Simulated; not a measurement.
# PdS2: how the settings move a single-point run

Question: which choices in the input matter for PdS2? The cell is built on a prototype (CdI2 type) and needn't be the phase found in nature.

Program: an electronic-structure code. Level of theory: reference: DFT, r2SCAN, plane waves, PAW. These are calculated values, not measurements.

### Step 1. Starting point

Symmetry: P-3m1, No. 164, trigonal system. The conventional cell has a = 3.560 Å, b = 3.560 Å, c = 4.767 Å, α = 90.00°, β = 90.00°, γ = 120.00°. Pd (site symmetry -3m) is surrounded by 6 S at 2.40 Å. S (site symmetry 3m) has 3 Pd at 2.40 Å as nearest neighbours.

As a file:

```xyz
3
Lattice="3.5598 0.0000 0.0000 -1.7799 3.0829 0.0000 0.0000 0.0000 4.7666" Properties=species:S:1:pos:R:3 pbc="T T T"
Pd    0.0000    0.0000    0.0000
S     0.0000    2.0552    1.2310
S     1.7799    1.0276    3.5356
```

### Step 2. Baseline

input.yaml

```yaml
crystal:
  lattice:
    - [3.5597704411, 0.0, 0.0]
    - [-1.7798852205, 3.0828516336, 0.0]
    - [0.0, 0.0, 4.7665702562]
  atoms:
    - { symbol: Pd, position: [0.0, 0.0, 0.0] }
    - { symbol: S, position: [0.3333333333, 0.6666666667, 0.2582536223] }
    - { symbol: S, position: [0.6666666667, 0.3333333333, 0.7417463777] }
kpoints:
  mp_grid: { grid: [6, 6, 4] }
hamiltonian:
  xc: r2scan
scf:
  occupations: { method: fermi_dirac, width: 0.02 }
  n_extra_bands: 4
output:
  forces: true
  stress: true
  eigenvalues: true
```

The run is started by

```bash
dft run input.yaml --threads 4 --pin off --max-ram 3686MiB --backend cpu --events-out ev --progress --plain --runs-dir out
```

Excerpt of the output:

```text
[...]
Basis set: ecut = 500 eV, 1349 PW (Γ), exchange–correlation on 108×108×144 points (64 copies of the dense FFT grid, shifted against one another)
[...]
k-points: 24 of 144
[...]
SCF iter   1: F=—  HF=-8798.018585 eV  |F-HF|=—  |Δ(HF+E_count)|=         —  Δρ=8.67e-3  dr2=1.39e-2  dr2_τ=5.03e-2  ethr=1.77e-3  ⟨swp⟩=6.0  Hψ=2381  notcnv=0
preconditioner: auto → Kerker (q_TF=auto, 2.487 Å⁻¹)  [metal: Δε(μ)=0.076 eV  Ē_g=9.922 eV  σ=0.020 eV  W_gap=0.49  n_scr=20 (ndim 8)  ℏωp=24.1 eV  f_vac=0.006  D(μ)=1.21/eV (n_scr^D=8)]
SCF iter   2: F=—  HF=-8798.054460 eV  |F-HF|=—  |Δ(HF+E_count)|=   3.59e-2  Δρ=5.26e-3  dr2=5.53e-3  dr2_τ=3.57e-4  ethr=4.62e-5  ⟨swp⟩=2.2  Hψ=1014  notcnv=0
[...]
SCF iter   7: F=—  HF=-8798.054822 eV  |F-HF|=—  |Δ(HF+E_count)|=   2.96e-7  Δρ=1.83e-5  dr2=3.25e-7  dr2_τ=4.76e-9  ethr=1.76e-8  ⟨swp⟩=2.8  Hψ=707  notcnv=0
SCF iter   8: F=-8798.054822 eV  HF=-8798.054822 eV  |F-HF|=2.72e-9  |Δ(HF+E_count)|=   4.49e-8  Δρ=3.84e-6  dr2=7.76e-9  dr2_τ=2.22e-10  ethr=3.33e-10  ⟨swp⟩=5.0  Hψ=1713  notcnv=0
[...]
SCF converged after 8 iterations
Free energy (F): -8798.054822 eV
[...]
E sigma→0 (E₀):  -8798.053908 eV
[...]
Fermi energy:    10.668278 eV
[...]
  P = ⅓ Tr σ = 1.3440 GPa (13.440 kbar)
[...]
```

Wall time 2.1 s (4 threads of Arm Neoverse N1, shared host); peak memory 0.43 GiB.

### Step 3. Changed: occupations.width 0.5

input.yaml: that of step 2 with these lines changed.

```diff
@@ -14,3 +14,3 @@
 scf:
-  occupations: { method: fermi_dirac, width: 0.02 }
+  occupations: { method: fermi_dirac, width: 0.5 }
   n_extra_bands: 4
```

The run is started by

```bash
dft run input.yaml --threads 4 --pin off --max-ram 3686MiB --backend cpu --events-out ev --progress --plain --runs-dir out
```

Log (excerpt; [...] marks lines left out):

```text
Warning: RAYON_NUM_THREADS=4 ignored (pool sized by the plan → 4); use --threads N
scf.n_extra_bands = 4 over 15 filled bands (N_el = 30.0): the run solves 19 bands
[...]
Pseudopotentials: kind: paw
Pseudopotential: Pd, paw, valence charge 18, recommended cutoff 500 eV (meta_gga), Pd.paw
Pseudopotential: S, paw, valence charge 6, recommended cutoff 500 eV (meta_gga), S.paw
Functional definition: r2SCAN
[...]
Crystal: 3 atoms, lattice volume = 52.310 Å³
Basis set: ecut = 500 eV, 1349 PW (Γ), exchange–correlation on 108×108×144 points (64 copies of the dense FFT grid, shifted against one another)
Bands: 19, of which v1, the nominal top of the filled ones, is band 15 counted from 1 (14 counted from 0)
Symmetry: 12 space group operations
Space group: P-3m1 (ITA 164), of the structure as read, at distance tolerance 3.7e-5 Å
k-points: 24 of 144
[...]
SCF iter   1: F=—  HF=-8798.482811 eV  |F-HF|=—  |Δ(HF+E_count)|=         —  Δρ=9.36e-3  dr2=2.83e-2  dr2_τ=4.29e-2  ethr=1.77e-3  ⟨swp⟩=5.0  Hψ=2185  notcnv=0
[...]
SCF iter   8: F=-8798.511746 eV  HF=-8798.511746 eV  |F-HF|=1.74e-9  |Δ(HF+E_count)|=   1.30e-8  Δρ=3.13e-6  dr2=6.96e-9  dr2_τ=2.97e-10  ethr=3.33e-10  ⟨swp⟩=4.9  Hψ=1883  notcnv=0
[...]
SCF converged after 8 iterations
Free energy (F): -8798.511746 eV
[...]
E sigma→0 (E₀):  -8797.951552 eV
Entropy (-TS):   -1.120388 eV (-373.463 meV/atom)
Fermi energy:    10.480950 eV
[...]
--- Forces (eV/Å), atoms counted from 1 ---
  atom   1  Pd     0.00000000    -0.00000000    -0.00000000
  atom   2  S      0.00000000     0.00000000     0.25699852
  atom   3  S     -0.00000000    -0.00000000    -0.25699852
[...]
--- Stress (GPa, compression-positive) ---
        3.703060      -0.000000      -0.000000
       -0.000000       3.703060       0.000000
       -0.000000       0.000000       3.271865
  P = ⅓ Tr σ = 3.5593 GPa (35.593 kbar)
--- Band table (eV; the first three rows and the last of 24) ---
  k-point 0: bands = ["-77.6233", "-42.5091", "-42.5091", "-42.4242", "-5.0268", "-1.9743", "3.6142", "4.3048", "4.3048", "6.6625", "6.6625", "8.2860", "9.6520", "9.6520", "11.1478", "11.7697", "11.7697", "15.5225", "17.5724"]
[...]
```

It took 2.2 s on 4 threads of Arm Neoverse N1, shared host; peak memory 0.43 GiB.

Changing the smearing moves the energy by +34.1 meV/atom (σ→0 values), and the pressure goes from 1.3 to 3.6 GPa and the largest force goes from 0.00 to 0.26 eV/Å.

### Step 4. Changed: ecutrho_ratio 12

input.yaml: that of step 2 with these lines changed.

```diff
@@ -16,2 +16,3 @@
   n_extra_bands: 4
+  max_iter: 73
 output:
@@ -20 +21,3 @@
   eigenvalues: true
+basis:
+  ecutrho_ratio: 12
```

The run is started by

```bash
dft run input.yaml --threads 4 --pin off --max-ram 3686MiB --backend cpu --events-out ev --progress --plain --runs-dir out
```

Log (excerpt; [...] marks lines left out):

```text
Warning: RAYON_NUM_THREADS=4 ignored (pool sized by the plan → 4); use --threads N
scf.n_extra_bands = 4 over 15 filled bands (N_el = 30.0): the run solves 19 bands
[...]
[... 4 set-up lines as earlier in the session ...]
[...]
Crystal: 3 atoms, lattice volume = 52.310 Å³
Basis set: ecut = 500 eV, 1349 PW (Γ), exchange–correlation on 180×180×256 points (64 copies of the dense FFT grid, shifted against one another)
Bands: 19, of which v1, the nominal top of the filled ones, is band 15 counted from 1 (14 counted from 0)
[... 2 set-up lines as earlier in the session ...]
k-points: 24 of 144
[...]
SCF iter   8: F=-8798.054826 eV  HF=-8798.054826 eV  |F-HF|=2.75e-9  |Δ(HF+E_count)|=   4.49e-8  Δρ=3.83e-6  dr2=7.87e-9  dr2_τ=2.21e-10  ethr=3.33e-10  ⟨swp⟩=5.0  Hψ=1724  notcnv=0
[...]
SCF converged after 8 iterations
Free energy (F): -8798.054826 eV
[...]
E sigma→0 (E₀):  -8798.053913 eV
Entropy (-TS):   -0.001827 eV (-0.609 meV/atom)
Fermi energy:    10.668277 eV
[...]
--- Forces (eV/Å), atoms counted from 1 ---
  atom   1  Pd     0.00000000    -0.00000000    -0.00000000
  atom   2  S      0.00000000     0.00000000     0.00351591
  atom   3  S     -0.00000000    -0.00000000    -0.00351591
[...]
--- Stress (GPa, compression-positive) ---
        1.269373      -0.000000       0.000000
       -0.000000       1.269373       0.000000
       -0.000000       0.000000       1.493104
  P = ⅓ Tr σ = 1.3440 GPa (13.440 kbar)
--- Band table (eV; the first three rows and the last of 24) ---
  k-point 0: bands = ["-77.7183", "-42.5968", "-42.5968", "-42.5067", "-5.0205", "-1.9648", "3.6080", "4.2706", "4.2706", "6.6041", "6.6041", "8.2480", "9.6580", "9.6580", "11.1622", "11.7615", "11.7615", "15.5274", "17.5693"]
[...]
```

Run time: 3.6 s. Hardware: 4 threads of Arm Neoverse N1, shared host; peak memory 0.94 GiB.

Changing the numerical grids leaves the energy as it was (0.0 meV/atom). Cost: 3.6 s against 2.1 s.

### Step 5. Changed: occupations.method methfessel_paxton, occupations.width 0.05

input.yaml: that of step 2 with these lines changed.

```diff
@@ -14,3 +14,3 @@
 scf:
-  occupations: { method: fermi_dirac, width: 0.02 }
+  occupations: { method: methfessel_paxton, width: 0.05 }
   n_extra_bands: 4
```

The run is started by

```bash
dft run input.yaml --threads 4 --pin off --max-ram 3686MiB --backend cpu --events-out ev --progress --plain --runs-dir out
```

Log (excerpt; [...] marks lines left out):

```text
Warning: RAYON_NUM_THREADS=4 ignored (pool sized by the plan → 4); use --threads N
scf.n_extra_bands = 4 over 15 filled bands (N_el = 30.0): the run solves 19 bands
[...]
[... 4 set-up lines as earlier in the session ...]
[...]
Crystal: 3 atoms, lattice volume = 52.310 Å³
Basis set: ecut = 500 eV, 1349 PW (Γ), exchange–correlation on 108×108×144 points (64 copies of the dense FFT grid, shifted against one another)
Bands: 19, of which v1, the nominal top of the filled ones, is band 15 counted from 1 (14 counted from 0)
[... 2 set-up lines as earlier in the session ...]
k-points: 24 of 144
[...]
Free energy (F): -8798.053880 eV
[...]
E sigma→0 (E₀):  -8798.053821 eV
Entropy (-TS):   -0.000236 eV (-0.079 meV/atom)
Fermi energy:    10.671354 eV
[...]
--- Forces (eV/Å), atoms counted from 1 ---
  atom   1  Pd     0.00000000     0.00000000     0.00000000
  atom   2  S      0.00000000     0.00000000     0.01564716
  atom   3  S     -0.00000000    -0.00000000    -0.01564716
[...]
--- Stress (GPa, compression-positive) ---
        1.273984      -0.000000      -0.000000
       -0.000000       1.273984       0.000000
        0.000000       0.000000       1.449103
  P = ⅓ Tr σ = 1.3324 GPa (13.324 kbar)
--- Band table (eV; the first three rows and the last of 24) ---
  k-point 0: bands = ["-77.7131", "-42.5921", "-42.5921", "-42.5017", "-5.0217", "-1.9662", "3.6076", "4.2723", "4.2723", "6.6077", "6.6077", "8.2502", "9.6571", "9.6571", "11.1600", "11.7616", "11.7616", "15.5268", "17.5691"]
[...]
```

Run time: 2 s. Hardware: 4 threads of Arm Neoverse N1, shared host; peak memory 0.44 GiB.

Changing the smearing hardly moves the energy: 0.0 meV/atom. Cost: 7 SCF cycles against 8.

### Step 6. Variant: ecutwfc 900

input.yaml: that of step 2 with these lines changed.

```diff
@@ -20 +20,3 @@
   eigenvalues: true
+basis:
+  ecutwfc: 900
```

The run is started by

```bash
dft run input.yaml --threads 4 --pin off --max-ram 3686MiB --backend cpu --events-out ev --progress --plain --runs-dir out
```

Log (excerpt; [...] marks lines left out):

```text
Warning: RAYON_NUM_THREADS=4 ignored (pool sized by the plan → 4); use --threads N
scf.n_extra_bands = 4 over 15 filled bands (N_el = 30.0): the run solves 19 bands
[...]
[... 4 set-up lines as earlier in the session ...]
[...]
Crystal: 3 atoms, lattice volume = 52.310 Å³
Basis set: ecut = 900 eV, 3185 PW (Γ), exchange–correlation on 144×144×192 points (64 copies of the dense FFT grid, shifted against one another)
Bands: 19, of which v1, the nominal top of the filled ones, is band 15 counted from 1 (14 counted from 0)
[... 2 set-up lines as earlier in the session ...]
k-points: 24 of 144
[...]
SCF iter   7: F=-8798.063557 eV  HF=-8798.063557 eV  |F-HF|=9.15e-10  |Δ(HF+E_count)|=   4.89e-7  Δρ=1.24e-5  dr2=6.78e-8  dr2_τ=2.84e-9  ethr=3.33e-10  ⟨swp⟩=3.3  Hψ=1960  notcnv=0
[...]
SCF converged after 7 iterations
Free energy (F): -8798.063557 eV
[...]
E sigma→0 (E₀):  -8798.062646 eV
Entropy (-TS):   -0.001824 eV (-0.608 meV/atom)
Fermi energy:    10.668009 eV
[...]
--- Forces (eV/Å), atoms counted from 1 ---
  atom   1  Pd     0.00000000     0.00000000    -0.00000000
  atom   2  S      0.00000000     0.00000000     0.00371929
  atom   3  S     -0.00000000    -0.00000000    -0.00371929
[...]
--- Stress (GPa, compression-positive) ---
        1.270881      -0.000000       0.000000
       -0.000000       1.270881       0.000000
        0.000000       0.000000       1.490995
  P = ⅓ Tr σ = 1.3443 GPa (13.443 kbar)
--- Band table (eV; the first three rows and the last of 24) ---
  k-point 0: bands = ["-77.7210", "-42.5988", "-42.5988", "-42.5088", "-5.0207", "-1.9650", "3.6082", "4.2714", "4.2714", "6.6045", "6.6045", "8.2479", "9.6581", "9.6581", "11.1623", "11.7610", "11.7610", "15.5269", "17.5690"]
[...]
```

Wall time 4.3 s (4 threads of Arm Neoverse N1, shared host); peak memory 0.67 GiB.

Changing the cutoff moves the energy by -2.9 meV/atom. More plane waves (900 against 500 eV) lower the energy, so the reference carries about that much basis error. Cost: 7 SCF cycles against 8, 4.3 s against 2.1 s.

### Step 7. Variant: occupations.method cold, occupations.width 0.5

input.yaml: that of step 2 with these lines changed.

```diff
@@ -14,3 +14,3 @@
 scf:
-  occupations: { method: fermi_dirac, width: 0.02 }
+  occupations: { method: cold, width: 0.5 }
   n_extra_bands: 4
```

The run is started by

```bash
dft run input.yaml --threads 4 --pin off --max-ram 3686MiB --backend cpu --events-out ev --progress --plain --runs-dir out
```

Log (excerpt; [...] marks lines left out):

```text
Warning: RAYON_NUM_THREADS=4 ignored (pool sized by the plan → 4); use --threads N
scf.n_extra_bands = 4 over 15 filled bands (N_el = 30.0): the run solves 19 bands
[...]
[... 4 set-up lines as earlier in the session ...]
[...]
Crystal: 3 atoms, lattice volume = 52.310 Å³
Basis set: ecut = 500 eV, 1349 PW (Γ), exchange–correlation on 108×108×144 points (64 copies of the dense FFT grid, shifted against one another)
Bands: 19, of which v1, the nominal top of the filled ones, is band 15 counted from 1 (14 counted from 0)
[... 2 set-up lines as earlier in the session ...]
k-points: 24 of 144
[...]
Free energy (F): -8798.057573 eV
[...]
E sigma→0 (E₀):  -8798.060362 eV
Entropy (-TS):   0.008368 eV (2.789 meV/atom)
Fermi energy:    10.570381 eV
[...]
--- Forces (eV/Å), atoms counted from 1 ---
  atom   1  Pd     0.00000000     0.00000000     0.00000000
  atom   2  S      0.00000000     0.00000000    -0.02717881
  atom   3  S     -0.00000000    -0.00000000     0.02717881
[...]
--- Stress (GPa, compression-positive) ---
        1.219542      -0.000000      -0.000000
       -0.000000       1.219542       0.000000
        0.000000       0.000000       1.351347
  P = ⅓ Tr σ = 1.2635 GPa (12.635 kbar)
--- Band table (eV; the first three rows and the last of 24) ---
  k-point 0: bands = ["-77.7325", "-42.6088", "-42.6088", "-42.5224", "-5.0178", "-1.9613", "3.6067", "4.2666", "4.2666", "6.5947", "6.5947", "8.2404", "9.6608", "9.6608", "11.1654", "11.7606", "11.7606", "15.5281", "17.5699"]
[...]
```

Run time: 2.2 s. Hardware: 4 threads of Arm Neoverse N1, shared host; peak memory 0.44 GiB.

Changing the smearing moves the energy by -2.2 meV/atom (σ→0 values), and the largest force goes from 0.00 to 0.03 eV/Å.

### Step 8. Changing settings: occupations.method methfessel_paxton, occupations.width 0.2

input.yaml: that of step 2 with these lines changed.

```diff
@@ -14,3 +14,3 @@
 scf:
-  occupations: { method: fermi_dirac, width: 0.02 }
+  occupations: { method: methfessel_paxton, width: 0.2 }
   n_extra_bands: 4
```

The run is started by

```bash
dft run input.yaml --threads 4 --pin off --max-ram 3686MiB --backend cpu --events-out ev --progress --plain --runs-dir out
```

Log (excerpt; [...] marks lines left out):

```text
Warning: RAYON_NUM_THREADS=4 ignored (pool sized by the plan → 4); use --threads N
scf.n_extra_bands = 4 over 15 filled bands (N_el = 30.0): the run solves 19 bands
[...]
[... 4 set-up lines as earlier in the session ...]
[...]
Crystal: 3 atoms, lattice volume = 52.310 Å³
Basis set: ecut = 500 eV, 1349 PW (Γ), exchange–correlation on 108×108×144 points (64 copies of the dense FFT grid, shifted against one another)
Bands: 19, of which v1, the nominal top of the filled ones, is band 15 counted from 1 (14 counted from 0)
[... 2 set-up lines as earlier in the session ...]
k-points: 24 of 144
[...]
Free energy (F): -8798.055720 eV
[...]
E sigma→0 (E₀):  -8798.055282 eV
Entropy (-TS):   -0.001750 eV (-0.583 meV/atom)
Fermi energy:    10.663745 eV
[...]
--- Forces (eV/Å), atoms counted from 1 ---
  atom   1  Pd     0.00000000     0.00000000     0.00000000
  atom   2  S      0.00000000     0.00000000    -0.02523875
  atom   3  S      0.00000000    -0.00000000     0.02523875
[...]
--- Stress (GPa, compression-positive) ---
        1.267428      -0.000000       0.000000
       -0.000000       1.267428       0.000000
       -0.000000       0.000000       1.548368
  P = ⅓ Tr σ = 1.3611 GPa (13.611 kbar)
--- Band table (eV; the first three rows and the last of 24) ---
  k-point 0: bands = ["-77.7305", "-42.6076", "-42.6076", "-42.5195", "-5.0173", "-1.9613", "3.6091", "4.2669", "4.2669", "6.5956", "6.5956", "8.2422", "9.6601", "9.6601", "11.1678", "11.7611", "11.7611", "15.5285", "17.5697"]
[...]
```

It took 2.2 s on 4 threads of Arm Neoverse N1, shared host; peak memory 0.44 GiB.

Changing the smearing moves the energy by -0.5 meV/atom (σ→0 values), and the largest force goes from 0.00 to 0.03 eV/Å.

### Step 9. Comparison

| run | ending | energy change | pressure (GPa) | gap (eV) | force (eV/Å) | cycles | time |
| --- | --- | --- | --- | --- | --- | --- | --- |
| reference | converged | 0 | 1.3 | 0.00 | 0.00 | 8 | 2.1 s |
| 1: occupations.width 0.5 | converged | +34.1 meV/atom (σ→0) | 3.6 | 0.00 | 0.26 | 8 | 2.2 s |
| 2: ecutrho_ratio 12 | converged | 0.0 meV/atom | 1.3 | 0.00 | 0.00 | 8 | 3.6 s |
| 3: occupations.method methfessel_paxton, occupations.width 0.05 | converged | 0.0 meV/atom (σ→0) | 1.3 | 0.00 | 0.02 | 7 | 2 s |
| 4: ecutwfc 900 | converged | -2.9 meV/atom | 1.3 | 0.00 | 0.00 | 7 | 4.3 s |
| 5: occupations.method cold, occupations.width 0.5 | converged | -2.2 meV/atom (σ→0) | 1.3 | 0.00 | 0.03 | 8 | 2.2 s |
| 6: occupations.method methfessel_paxton, occupations.width 0.2 | converged | -0.5 meV/atom (σ→0) | 1.4 | 0.00 | 0.03 | 8 | 2.2 s |

Residual by cycle in the longest SCF loop of each run; runs are numbered as in the table. The quantity is the density residual dr2, in eV.

| cycle | reference | run 1 | run 2 | run 3 | run 4 | run 5 | run 6 |
| --- | --- | --- | --- | --- | --- | --- | --- |
| 1 | 0.0139 | 0.0283 | 0.0139 | 0.014 | 0.0145 | 0.0131 | 0.0135 |
| 2 | 0.00553 | 0.00536 | 0.00553 | 0.00503 | 0.00557 | 0.00537 | 0.00557 |
| 3 | 0.00595 | 0.00162 | 0.00595 | 0.00469 | 0.00524 | 0.00261 | 0.00299 |
| 4 | 1.5e-4 | 2.1e-4 | 1.5e-4 | 1.1e-4 | 1.5e-4 | 1.9e-4 | 1.9e-4 |
| 5 | 3.8e-5 | 2.1e-5 | 3.8e-5 | 2.1e-5 | 3.8e-5 | 6.3e-5 | 6.5e-5 |
| 6 | 5.3e-6 | 2.2e-6 | 5.4e-6 | 1.0e-6 | 2.0e-6 | 4.4e-6 | 5.4e-6 |
| 7 | 3.3e-7 | 1.4e-7 | 3.3e-7 | 6.2e-8 | 6.8e-8 | 3.7e-7 | 4.0e-7 |
| 8 | 7.8e-9 | 7.0e-9 | 7.9e-9 | - | - | 1.0e-8 | 1.3e-8 |

**Reading.** Of the variants the dearest is «ecutwfc 900» (4.3 s), the cheapest «occupations.method methfessel_paxton, occupations.width 0.05» (2 s), on a shared host.
